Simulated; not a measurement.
# B: a trial structure relaxed, part 2 of 3

Where does this trial cell of B go when cell and atoms are let free?

DFT PBE, scalar-relativistic, plane waves, PAW.

### 4 Full relaxation

The end of the coarse run is made exact in the group found at a tolerance of 0.06 Å and reduced to its primitive cell.

Input file input.yaml:

```yaml
crystal:
  lattice:
    - [3.0923761181, 0.0, 0.0]
    - [-1.546188059, 2.6780762763, 0.0]
    - [0.0, 0.0, 7.7207948277]
  atoms:
    - { symbol: B, position: [0.5, 0.5, 0.0565873962] }
    - { symbol: B, position: [0.5, 0.0, 0.7232540629] }
    - { symbol: B, position: [0.0, 0.5, 0.3899207295] }
    - { symbol: B, position: [0.5, 0.5, 0.6100792705] }
    - { symbol: B, position: [0.5, 0.0, 0.2767459371] }
    - { symbol: B, position: [0.0, 0.5, 0.9434126038] }
    - { symbol: B, position: [0.0, 0.0, 0.5] }
    - { symbol: B, position: [0.0, 0.0, 0.1666666667] }
    - { symbol: B, position: [0.0, 0.0, 0.8333333333] }
basis:
  ecutwfc: 420
kpoints:
  mp_grid: { grid: [12, 12, 6] }
hamiltonian:
  xc: pbe
scf:
  occupations: { method: gaussian, width: 0.1 }
output:
  forces: true
  stress: true
  eigenvalues: true
  write_density: true
  write_potential: true
  elf: true
  volumetric_format: npy
relax:
  adjacent_minimum: "off"
  f_tol: 0.01
  max_steps: 80
  cell: { stress_tol: 0.05 }
```

Launch:

```console
> dft run input.yaml --threads 1 --pin off --max-ram 2560MiB --backend cpu --events-out ev --progress --plain --runs-dir out
```

Standard output:

```text
Warning: RAYON_NUM_THREADS=1 ignored (pool sized by the plan → 1); use --threads N
Engine: dft, aarch64-unknown-linux-gnu
Pseudopotentials: kind: paw
Pseudopotential: B, paw, valence charge 3, recommended cutoff 420 eV (normal), B.paw
Functional definition: PBE
  parameter kappa = 0.804
  parameter beta = 0.06672455060314922
  exchange = pbe_x(kappa = kappa, mu = beta*pi^2/3)
  correlation = pbe_c(beta = beta)
Crystal: 9 atoms, lattice volume = 63.941 Å³
Basis set: ecut = 420 eV, 1225 PW (Γ), exchange–correlation on 48×48×108 points (8 copies of the dense FFT grid, shifted against one another)
Bands: 23, of which v1, the nominal top of the filled ones, is band 14 counted from 1 (13 counted from 0)
Symmetry: 12 space group operations
Space group: P6222 (ITA 180), of the structure as read, at distance tolerance 4.0e-5 Å
k-points: 76 of 864 (time reversal used)
Non-local potential: B, projectors of the file, l = 0: 2, l = 1: 2, l = 2: 1
PAW form: soft (Blöchl's): semilocal exchange-correlation on the pseudo side does not see the compensation charge
PAW one-centre angular grid: B, 110 points (default); XC on 64 Gauss nodes
Initial density: superposition of atomic densities (neutral atoms: chi_scale 0, normalization atom), corrected by the library's trained network
Initial wavefunctions: pseudopotential atomic-orbital guess
Functional: x = pbe(κ = 0.804, μ = 0.2195149727645171), c = pbe(β = 0.06672455060314922)
SCF iter   1: F=—  HF=-1395.914938 eV  |F-HF|=—  |Δ(HF+E_count)|=         —  Δρ=8.18e-3  dr2=2.94e-2  ethr=1.77e-3  ⟨swp⟩=5.6  Hψ=8540  notcnv=0  defer=14
preconditioner: auto → Kerker (q_TF=auto, 2.363 Å⁻¹)  [metal: Δε(μ)=0.022 eV  Ē_g=11.024 eV  σ=0.100 eV  W_gap=0.12  n_scr=10 (ndim 8)  ℏωp=24.1 eV  f_vac=0.000  D(μ)=3.12/eV (n_scr^D=36)]
SCF iter   2: F=—  HF=-1395.911347 eV  |F-HF|=—  |Δ(HF+E_count)|=   3.59e-3  Δρ=4.89e-3  dr2=1.10e-2  ethr=1.09e-4  ⟨swp⟩=1.0  Hψ=2356  notcnv=0  defer=37
SCF iter   3: F=—  HF=-1395.908690 eV  |F-HF|=—  |Δ(HF+E_count)|=   2.66e-3  Δρ=3.71e-4  dr2=6.45e-5  ethr=4.09e-5  ⟨swp⟩=2.2  Hψ=2514  notcnv=0  defer=37
SCF iter   4: F=—  HF=-1395.908712 eV  |F-HF|=—  |Δ(HF+E_count)|=   2.22e-5  Δρ=7.89e-5  dr2=2.43e-6  ethr=2.39e-7  ⟨swp⟩=2.0  Hψ=2493  notcnv=0  defer=37
iter 5 did not close the SCF: its close was put off for the readings that it lacked (scf_convergence_deferred on its scf_iter line)
SCF iter   5: F=-1395.908713 eV  HF=-1395.908713 eV  |F-HF|=1.27e-8  |Δ(HF+E_count)|=   1.05e-6  Δρ=8.59e-6  dr2=2.98e-8  ethr=8.99e-9  ⟨swp⟩=2.0  Hψ=2495  notcnv=0  defer=37
SCF iter   6: F=-1395.908713 eV  HF=-1395.908713 eV  |F-HF|=2.51e-10  |Δ(HF+E_count)|=   1.47e-8  Δρ=1.38e-6  dr2=8.69e-10  ethr=1.11e-10  ⟨swp⟩=9.7  Hψ=10334  notcnv=0
SCF 1 converged in 6 iterations: F = -1395.908713 eV  dr2 = 8.69e-10
relax step   1: F+E_penalty+E_count = -1395.90871306 eV  Δ(F+E_penalty+E_count) = +0.000e0 eV  max|allowed force component| = 9.264e-2 eV/Å  Δτ_max = 0.0000 Å  P = -0.000 GPa  Ω = 63.941 Å³  (6 SCF iters, dr2 threshold 1.00e-7 eV, accepted)
Crystal: 9 atoms, lattice volume = 63.796 Å³
Basis set: ecut = 420 eV, 1249 PW (Γ), exchange–correlation on 48×48×108 points (8 copies of the dense FFT grid, shifted against one another)
Initial density: handed on by an earlier stage of this run
Initial wavefunctions: those handed on with the density
iter 1 solved again at ethr=6.13e-6 eV; its pass at ethr=3.10e-3 eV (dr2=1.66e-3 eV) is discarded
SCF iter   1: F=—  HF=-1395.928156 eV  |F-HF|=—  |Δ(HF+E_count)|=         —  Δρ=1.67e-3  dr2=1.58e-3  ethr=6.13e-6  ⟨swp⟩=2.2  Hψ=9995  notcnv=0
preconditioner: auto → Kerker (q_TF=auto, 2.364 Å⁻¹)  [metal: Δε(μ)=0.012 eV  Ē_g=11.059 eV  σ=0.100 eV  W_gap=0.07  n_scr=10 (ndim 8)  ℏωp=24.2 eV  f_vac=0.000  D(μ)=2.75/eV (n_scr^D=24)]
SCF iter   2: F=—  HF=-1395.927880 eV  |F-HF|=—  |Δ(HF+E_count)|=   2.76e-4  Δρ=8.89e-4  dr2=4.00e-4  ethr=5.84e-6  ⟨swp⟩=1.1  Hψ=1791  notcnv=0
SCF iter   3: F=—  HF=-1395.927811 eV  |F-HF|=—  |Δ(HF+E_count)|=   6.85e-5  Δρ=1.45e-4  dr2=1.17e-5  ethr=1.48e-6  ⟨swp⟩=2.2  Hψ=2766  notcnv=0
SCF iter   4: F=-1395.927810 eV  HF=-1395.927810 eV  |F-HF|=2.30e-9  |Δ(HF+E_count)|=   1.25e-6  Δρ=2.51e-5  dr2=2.99e-7  ethr=3.33e-9  ⟨swp⟩=7.7  Hψ=11684  notcnv=0
SCF 2 converged in 4 iterations: F = -1395.927810 eV  dr2 = 2.99e-7
relax step   2: F+E_penalty+E_count = -1395.92780971 eV  Δ(F+E_penalty+E_count) = -1.910e-2 eV  max|allowed force component| = 1.694e-1 eV/Å  Δτ_max = 0.0020 Å  P = -0.542 GPa  Ω = 63.796 Å³  energy of the carried Pulay correction = +3.470e-4 eV  (4 SCF iters, dr2 threshold 9.00e-7 eV, accepted)
Crystal: 9 atoms, lattice volume = 62.055 Å³
Basis set: ecut = 420 eV, 1189 PW (Γ), exchange–correlation on 48×48×108 points (8 copies of the dense FFT grid, shifted against one another)
iter 1 solved again at ethr=1.41e-4 eV; its pass at ethr=3.10e-3 eV (dr2=3.81e-2 eV) is discarded
SCF iter   1: F=—  HF=-1395.994131 eV  |F-HF|=—  |Δ(HF+E_count)|=         —  Δρ=7.60e-3  dr2=3.84e-2  ethr=1.41e-4  ⟨swp⟩=1.6  Hψ=10670  notcnv=0
preconditioner: auto → Kerker (q_TF=auto, 2.375 Å⁻¹)  [metal: Δε(μ)=0.019 eV  Ē_g=11.315 eV  σ=0.100 eV  W_gap=0.11  n_scr=10 (ndim 8)  ℏωp=24.5 eV  f_vac=0.000  D(μ)=4.11/eV (n_scr^D=36)]
SCF iter   2: F=—  HF=-1395.985581 eV  |F-HF|=—  |Δ(HF+E_count)|=   8.55e-3  Δρ=3.62e-3  dr2=7.45e-3  ethr=1.41e-4  ⟨swp⟩=1.5  Hψ=2132  notcnv=0
SCF iter   3: F=—  HF=-1395.984077 eV  |F-HF|=—  |Δ(HF+E_count)|=   1.50e-3  Δρ=7.01e-4  dr2=1.96e-4  ethr=2.76e-5  ⟨swp⟩=2.4  Hψ=2813  notcnv=0
SCF iter   4: F=—  HF=-1395.984123 eV  |F-HF|=—  |Δ(HF+E_count)|=   4.56e-5  Δρ=9.48e-5  dr2=4.50e-6  ethr=7.24e-7  ⟨swp⟩=2.0  Hψ=2771  notcnv=0
SCF iter   5: F=-1395.984124 eV  HF=-1395.984124 eV  |F-HF|=7.10e-8  |Δ(HF+E_count)|=   1.10e-6  Δρ=1.50e-5  dr2=1.68e-7  ethr=3.33e-9  ⟨swp⟩=10.4  Hψ=12560  notcnv=0
SCF 3 converged in 5 iterations: F = -1395.984124 eV  dr2 = 1.68e-7
relax step   3: F+E_penalty+E_count = -1395.98412392 eV  Δ(F+E_penalty+E_count) = -5.631e-2 eV  max|allowed force component| = 3.102e-1 eV/Å  Δτ_max = 0.0249 Å  P = +1.128 GPa  Ω = 62.055 Å³  energy of the carried Pulay correction = +4.572e-3 eV  (5 SCF iters, dr2 threshold 9.00e-7 eV, accepted)
[... from here on, the SCF cycles and remarks between the steps are left out ...]
relax step   4: F+E_penalty+E_count = -1396.10143632 eV  Δ(F+E_penalty+E_count) = -1.173e-1 eV  max|allowed force component| = 3.230e-1 eV/Å  Δτ_max = 0.0516 Å  P = -2.987 GPa  Ω = 61.442 Å³  energy of the carried Pulay correction = +6.087e-3 eV  (5 SCF iters, dr2 threshold 9.00e-7 eV, accepted)
relax step   5: F+E_penalty+E_count = -1396.13673226 eV  Δ(F+E_penalty+E_count) = -3.530e-2 eV  max|allowed force component| = 8.029e-2 eV/Å  Δτ_max = 0.0632 Å  P = -3.304 GPa  Ω = 60.014 Å³  energy of the carried Pulay correction = +9.678e-3 eV  (5 SCF iters, dr2 threshold 9.00e-7 eV, accepted)
relax step   6: F+E_penalty+E_count = -1396.17928485 eV  Δ(F+E_penalty+E_count) = -4.255e-2 eV  max|allowed force component| = 4.593e-2 eV/Å  Δτ_max = 0.0007 Å  P = +2.559 GPa  Ω = 59.505 Å³  energy of the carried Pulay correction = +1.098e-2 eV  (5 SCF iters, dr2 threshold 9.00e-7 eV, accepted)
relax step   7: F+E_penalty+E_count = -1396.18352826 eV  Δ(F+E_penalty+E_count) = -4.243e-3 eV  max|allowed force component| = 2.218e-3 eV/Å  Δτ_max = 0.0044 Å  P = -0.055 GPa  Ω = 60.032 Å³  energy of the carried Pulay correction = +9.632e-3 eV  (4 SCF iters, dr2 threshold 9.00e-7 eV, accepted)
relax step   8: F+E_penalty+E_count = -1396.18354457 eV  Δ(F+E_penalty+E_count) = -1.631e-5 eV  max|allowed force component| = 7.517e-4 eV/Å  Δτ_max = 0.0001 Å  P = +0.015 GPa  Ω = 60.033 Å³  energy of the carried Pulay correction = +9.630e-3 eV  (3 SCF iters, dr2 threshold 3.51e-8 eV, accepted)
relax step   9: F+E_penalty+E_count = -1396.18935270 eV  Δ(F+E_penalty+E_count) = -5.808e-3 eV  max|allowed force component| = 5.479e-4 eV/Å  Δτ_max = 0.0000 Å  P = +0.071 GPa  Ω = 60.033 Å³  stress off target by 3.09e-1 GPa  SCF on the basis re-selected at this cell (its energy is not comparable with the rows above)  (4 SCF iters)
relax step  10: F+E_penalty+E_count = -1396.18961043 eV  Δ(F+E_penalty+E_count) = -2.577e-4 eV  max|allowed force component| = 4.530e-4 eV/Å  Δτ_max = 0.0010 Å  P = -0.003 GPa  Ω = 59.999 Å³  energy of the carried Pulay correction = +6.487e-5 eV  (3 SCF iters, dr2 threshold 2.39e-7 eV, accepted)
iter 1 solved again at ethr=4.07e-9 eV; its pass at ethr=3.10e-3 eV (dr2=1.10e-6 eV) is discarded
SCF iter   1: F=—  HF=-1396.189534 eV  |F-HF|=—  |Δ(HF+E_count)|=         —  Δρ=1.12e-5  dr2=3.45e-8  ethr=4.07e-9  ⟨swp⟩=3.5  Hψ=13759  notcnv=0
SCF iter   2: F=—  HF=-1396.189546 eV  |F-HF|=—  |Δ(HF+E_count)|=   1.13e-5  Δρ=6.66e-6  dr2=1.44e-8  ethr=1.28e-10  ⟨swp⟩=2.4  Hψ=2737  notcnv=0
SCF iter   3: F=—  HF=-1396.189546 eV  |F-HF|=—  |Δ(HF+E_count)|=   7.29e-9  Δρ=7.98e-7  dr2=1.62e-10  ethr=5.32e-11  ⟨swp⟩=2.4  Hψ=2797  notcnv=0
SCF iter   4: F=-1396.189546 eV  HF=-1396.189546 eV  |F-HF|=9.78e-12  |Δ(HF+E_count)|=  1.88e-10  Δρ=2.17e-7  dr2=1.70e-11  ethr=1.00e-12  ⟨swp⟩=6.1  Hψ=7367  notcnv=0
SCF 11 converged in 4 iterations: F = -1396.189546 eV  dr2 = 1.70e-11
relax step  11: F+E_penalty+E_count = -1396.18954572 eV  Δ(F+E_penalty+E_count) = +6.472e-5 eV  max|allowed force component| = 4.132e-4 eV/Å  Δτ_max = 0.0000 Å  P = -0.004 GPa  Ω = 59.999 Å³  stress off target by 1.26e-2 GPa  SCF on the basis re-selected at this cell (its energy is not comparable with the rows above)  (4 SCF iters)
basis re-selected at this cell: Δ(F+E_penalty+E_count) = +6.472e-5 eV, ΔP = -0.001 GPa vs the last step (what re-selecting the basis moved, of the pressure what is left beyond the Pulay correction that the steps carried, after the strain that the cell walked since its last selection, with what the two solves' SCF thresholds leave and, on support functions, any second-order correction that the steps lacked; it is no measure of the basis error at this ecutwfc). This SCF's stress stands 1.26e-2 GPa from its target on what of the cell is left free (relax.cell.stress_tol is 5.00e-2 GPa) and its largest allowed force component is 4.13e-4 eV/Å (relax.f_tol is 1.00e-2 eV/Å): within both
SCF converged after 4 iterations
Free energy (F): -1396.189546 eV
Harris-Foulkes:  -1396.189546 eV  (|F-HF|=9.78e-12)
Internal energy: -1396.173943 eV  (E = F + TS)
E sigma→0 (E₀):  -1396.181744 eV
Entropy (-TS):   -0.015602 eV (-1.734 meV/atom)
Fermi energy:    11.645278 eV
--- Per-component energies (eV) ---
  E_band       = 115.366296
  E_kinetic    = 436.465814
  E_local      = -99.188662  (includes V_loc(G=0)·N_el)
  E_nonlocal   = 104.654284
  E_hartree    = 20.096836
  E_xc         = -288.971559
  E_vxc        = -343.270829  (∫ρ·V_xc dr)
  E_paw        = -706.800259  (= ΣΔE_a)
  E_vpaw       = -23.487964  (= ΣTr[D̂ρ^β])
  E_aug_tail   = -0.000024  (compensation charges beyond the density's cutoff)
  E_ewald      = -862.430374
  E_smearing   = -0.015602  (= −TS)
  E_closure    = 0.000000  (closes the sum)
  Σ components = -1396.189546   (vs F -1396.189546, Δ=0.00e0)
--- Forces (eV/Å), atoms counted from 1 ---
  atom   1  B     -0.00000000     0.00000000     0.00041320
  atom   2  B     -0.00000000    -0.00000000     0.00041320
  atom   3  B      0.00000000     0.00000000     0.00041320
  atom   4  B     -0.00000000     0.00000000    -0.00041320
  atom   5  B      0.00000000    -0.00000000    -0.00041320
  atom   6  B     -0.00000000     0.00000000    -0.00041320
  atom   7  B      0.00000000    -0.00000000     0.00000000
  atom   8  B      0.00000000    -0.00000000     0.00000000
  atom   9  B      0.00000000    -0.00000000    -0.00000000
  max |Σ_I F_I| component: 1.30e-16 eV/Å
--- Stress (GPa, compression-positive) ---
        0.000335      -0.000000       0.000000
       -0.000000       0.000335      -0.000000
        0.000000      -0.000000      -0.012647
  P = ⅓ Tr σ = -0.0040 GPa (-0.040 kbar)
--- Band table (eV; the first three rows and the last of 76) ---
  k-point 0: bands = ["-5.4482", "-2.7275", "-2.7275", "5.1368", "5.1368", "5.6756", "5.6756", "6.2851", "8.1842", "8.3448", "8.3448", "12.1440", "12.1440", "12.1752", "12.5943", "13.8445", "14.5605", "14.5605", "15.3716", "15.3716", "16.4470", "16.5454", "16.5454"]
  k-point 1: bands = ["-5.3724", "-3.5564", "-1.7515", "3.5304", "5.6460", "5.8253", "6.2226", "6.8066", "7.7156", "8.2497", "8.8235", "11.6481", "12.2178", "12.2945", "13.0037", "13.7872", "14.2986", "14.8309", "15.2327", "15.6406", "16.1136", "16.6516", "17.0034"]
  k-point 2: bands = ["-5.1450", "-4.2364", "-0.6322", "2.0219", "5.7220", "6.0644", "6.0925", "7.1150", "8.4357", "8.4800", "8.9158", "11.3963", "11.6826", "12.2320", "13.7785", "14.0478", "14.0657", "15.0788", "15.2040", "15.7351", "16.0703", "16.9736", "17.0942"]
  k-point 75: bands = ["-0.5263", "-0.5263", "0.5124", "0.5124", "0.5225", "0.6526", "3.9333", "5.0066", "5.0066", "5.1904", "6.8399", "6.8399", "12.5991", "13.0602", "13.0602", "14.2092", "14.9918", "14.9918", "17.0563", "17.4124", "17.7655", "17.7655", "19.5892"]
--- Relaxed structure (9 steps of the walk, 9 accepted, 2 SCFs on fresh bases) ---
  F+E_penalty+E_count = -1396.18954572 eV   max|allowed force component| = 4.132e-4 eV/Å   (the final SCF, on the basis selected at the relaxed cell)
  cell:  # Å, volume = 59.9990 Å³
    - [3.228339710754401, -3.013669797371863e-11, 6.404982663143376e-18]
    - [-1.6141698553511012, 2.7958242015744865, -3.348441534626096e-18]
    - [1.599144319086337e-17, -4.207690360463999e-19, 6.647448358917106]
  atoms:
    - { symbol: B, position: [0.49999999999999994, 0.5000000000000001, 0.07461686404577535] }
    - { symbol: B, position: [0.49999999999999994, 8.65331301813868e-28, 0.7412835307124422] }
    - { symbol: B, position: [2.5765509766019112e-17, 0.5, 0.40795019737910876] }
    - { symbol: B, position: [0.49999999999999994, 0.5000000000000001, 0.5920498026208914] }
    - { symbol: B, position: [0.49999999999999994, 2.9331720460023163e-29, 0.2587164692875581] }
    - { symbol: B, position: [2.3241364350384813e-17, 0.5, 0.9253831359542248] }
    - { symbol: B, position: [0.0, -1.4444474582904269e-34, 0.5000000000000001] }
    - { symbol: B, position: [0.0, -3.009265538105056e-36, 0.1666666666666667] }
    - { symbol: B, position: [2.311115933264683e-33, 3.6111186457260672e-34, 0.8333333333333335] }
```

It took 1.9 min on 1 thread of Arm Neoverse V2, shared host; peak memory 0.36 GiB.

Relaxation path:

```
step  E - E(step 1) (eV/cell)  largest force component (eV/Å)  pressure (GPa)  volume (Å³)
   1                   0.0000                          0.0926            0.00        63.94
   2                  -0.0191                          0.1694           -0.54        63.80
   3                  -0.0754                          0.3102            1.13        62.05
   4                  -0.1927                          0.3230           -2.99        61.44
   5                  -0.2280                          0.0803           -3.30        60.01
   6                  -0.2706                          0.0459            2.56        59.50
   7                  -0.2748                          0.0022           -0.05        60.03
   8                  -0.2748                          0.0008            0.02        60.03
   9                  -0.2806                          0.0005            0.07        60.03
  10                  -0.2809                          0.0005            0.00        60.00
  11                  -0.2808                          0.0004            0.00        60.00
```

Step 1 is the start. Steps 9, 11 each repeat the geometry before them on a plane-wave basis chosen anew, so the energy can jump there without any move.

|  | before | after | change |
| --- | --- | --- | --- |
| a (Å) | 3.092 | 3.228 | +4.4 % |
| b (Å) | 3.092 | 3.228 | +4.4 % |
| c (Å) | 7.721 | 6.647 | -13.9 % |
| volume (Å³/atom) | 7.10 | 6.67 | -6.2 % |
| shortest distance (Å) | 1.764 | 1.726 | -2.2 % |
| space group (0.01 Å) | P6_222 | P6_222 | same |

The run keeps the 12 symmetry operations of the start, so it could not have lowered the symmetry.

Density in a lattice plane of the grid's cell (edges 3.23 and 6.65 Å, at 0.000 of the third edge), which holds B.

Ten even steps from '0' (0.11 e/Å³) to '9' (0.86 e/Å³):
```
433110001133
565422122456
269765456796
379997679997
567896269876
334576467543
333345554333
554332223345
566421112466
157420002475
566421112466
554332223345
333345554333
334576467543
567896269876
379997679997
269765456796
565422122456
433110001133
321100000112
```
Columns run along the first of these edges and rows up along the second, over one cell in 12 and 20 even steps from the bottom left corner. Atoms in the plane (fractional): B at (0.50, 0.74), B at (0.50, 0.26), B at (0.00, 0.50), B at (0.00, 0.17), B at (0.00, 0.83).

ELF in the same plane.

Ten even steps from ' ' (0.00) to '@' (0.86):
```
======--::......::--====
..--****++------++****--
  ..##@@%%**++**%%@@##..
  ::%%@@%%==..==%%@@%%::
::++%%@@**..  ..**@@%%++
==++**##++..  ..++##**++
======++**++==++**++====
====++++==========++++==
  ::++**--::..::--**++::
    ==**--..  ..--**==  
  ::++**--::..::--**++::
====++++==========++++==
======++**++==++**++====
==++**##++..  ..++##**++
::++%%@@**..  ..**@@%%++
  ::%%@@%%==..==%%@@%%::
  ..##@@%%**++**%%@@##..
..--****++------++****--
======--::......::--====
----::....      ....::--
```
Columns run along the first of these edges and rows up along the second, over one cell in 12 and 20 even steps from the bottom left corner. Atoms in the plane (fractional): B at (0.50, 0.74), B at (0.50, 0.26), B at (0.00, 0.50), B at (0.00, 0.17), B at (0.00, 0.83).

Both are smooth fields of the valence electrons: close to the nuclei they are not physical.

Outside the cores ELF peaks at 0.87 on the B–B line, 0.9 Å from B.

### 5 Variant: accuracy low

Input file input.yaml:

```yaml
crystal:
  lattice:
    - [3.2283397108, 0.0, 0.0]
    - [-1.6141698554, 2.7958242016, 0.0]
    - [0.0, 0.0, 6.6474483589]
  atoms:
    - { symbol: B, position: [0.5, 0.5, 0.074616864] }
    - { symbol: B, position: [0.5, 0.0, 0.7412835307] }
    - { symbol: B, position: [0.0, 0.5, 0.4079501974] }
    - { symbol: B, position: [0.5, 0.5, 0.5920498026] }
    - { symbol: B, position: [0.5, 0.0, 0.2587164693] }
    - { symbol: B, position: [0.0, 0.5, 0.925383136] }
    - { symbol: B, position: [0.0, 0.0, 0.5] }
    - { symbol: B, position: [0.0, 0.0, 0.1666666667] }
    - { symbol: B, position: [0.0, 0.0, 0.8333333333] }
basis:
  ecutwfc: 420
kpoints:
  mp_grid: { grid: [12, 12, 6] }
hamiltonian:
  xc: pbe
scf:
  occupations: { method: gaussian, width: 0.1 }
output:
  forces: true
  eigenvalues: true
  stress: true
accuracy: low
```

Launch:

```console
> dft run input.yaml --threads 1 --pin off --max-ram 2560MiB --backend cpu --events-out ev --progress --plain --runs-dir out
```

Standard output (excerpt; [...] marks lines left out):

```text
Warning: RAYON_NUM_THREADS=1 ignored (pool sized by the plan → 1); use --threads N
[...]
Pseudopotentials: kind: paw
Pseudopotential: B, paw, valence charge 3, recommended cutoff 420 eV (normal), B.paw
Functional definition: PBE
[...]
Crystal: 9 atoms, lattice volume = 59.999 Å³
Basis set: ecut = 420 eV, 1211 PW (Γ), exchange–correlation on 48×48×90 points (8 copies of the dense FFT grid, shifted against one another)
[...]
  atom   5  B      0.00000000     0.00000000    -0.00041256
  atom   6  B      0.00000000     0.00000000    -0.00041256
  atom   7  B     -0.00000000     0.00000000     0.00000000
  atom   8  B      0.00000000     0.00000000    -0.00000000
[...]
--- Stress (GPa, compression-positive) ---
        0.000308       0.000000      -0.000000
        0.000000       0.000308       0.000000
       -0.000000      -0.000000      -0.012646
  P = ⅓ Tr σ = -0.0040 GPa (-0.040 kbar)
--- Band table (eV; the first three rows and the last of 76) ---
[... band rows left out ...]
[...]
```

It took 7.8 s on 1 thread of Arm Neoverse V2, shared host; peak memory 0.32 GiB.

```csv
run,ending,energy change,pressure (GPa),gap (eV),force (eV/Å),cycles,time
step 4,converged,0,0.0,0.00,0.00,-,1.9 min
variant,converged,0.0 meV/atom,0.0,0.00,0.00,6,7.8 s
```

The changed input (accuracy level) leaves the energy the same to the digits printed.

(Part 2 of 3 ends here.)
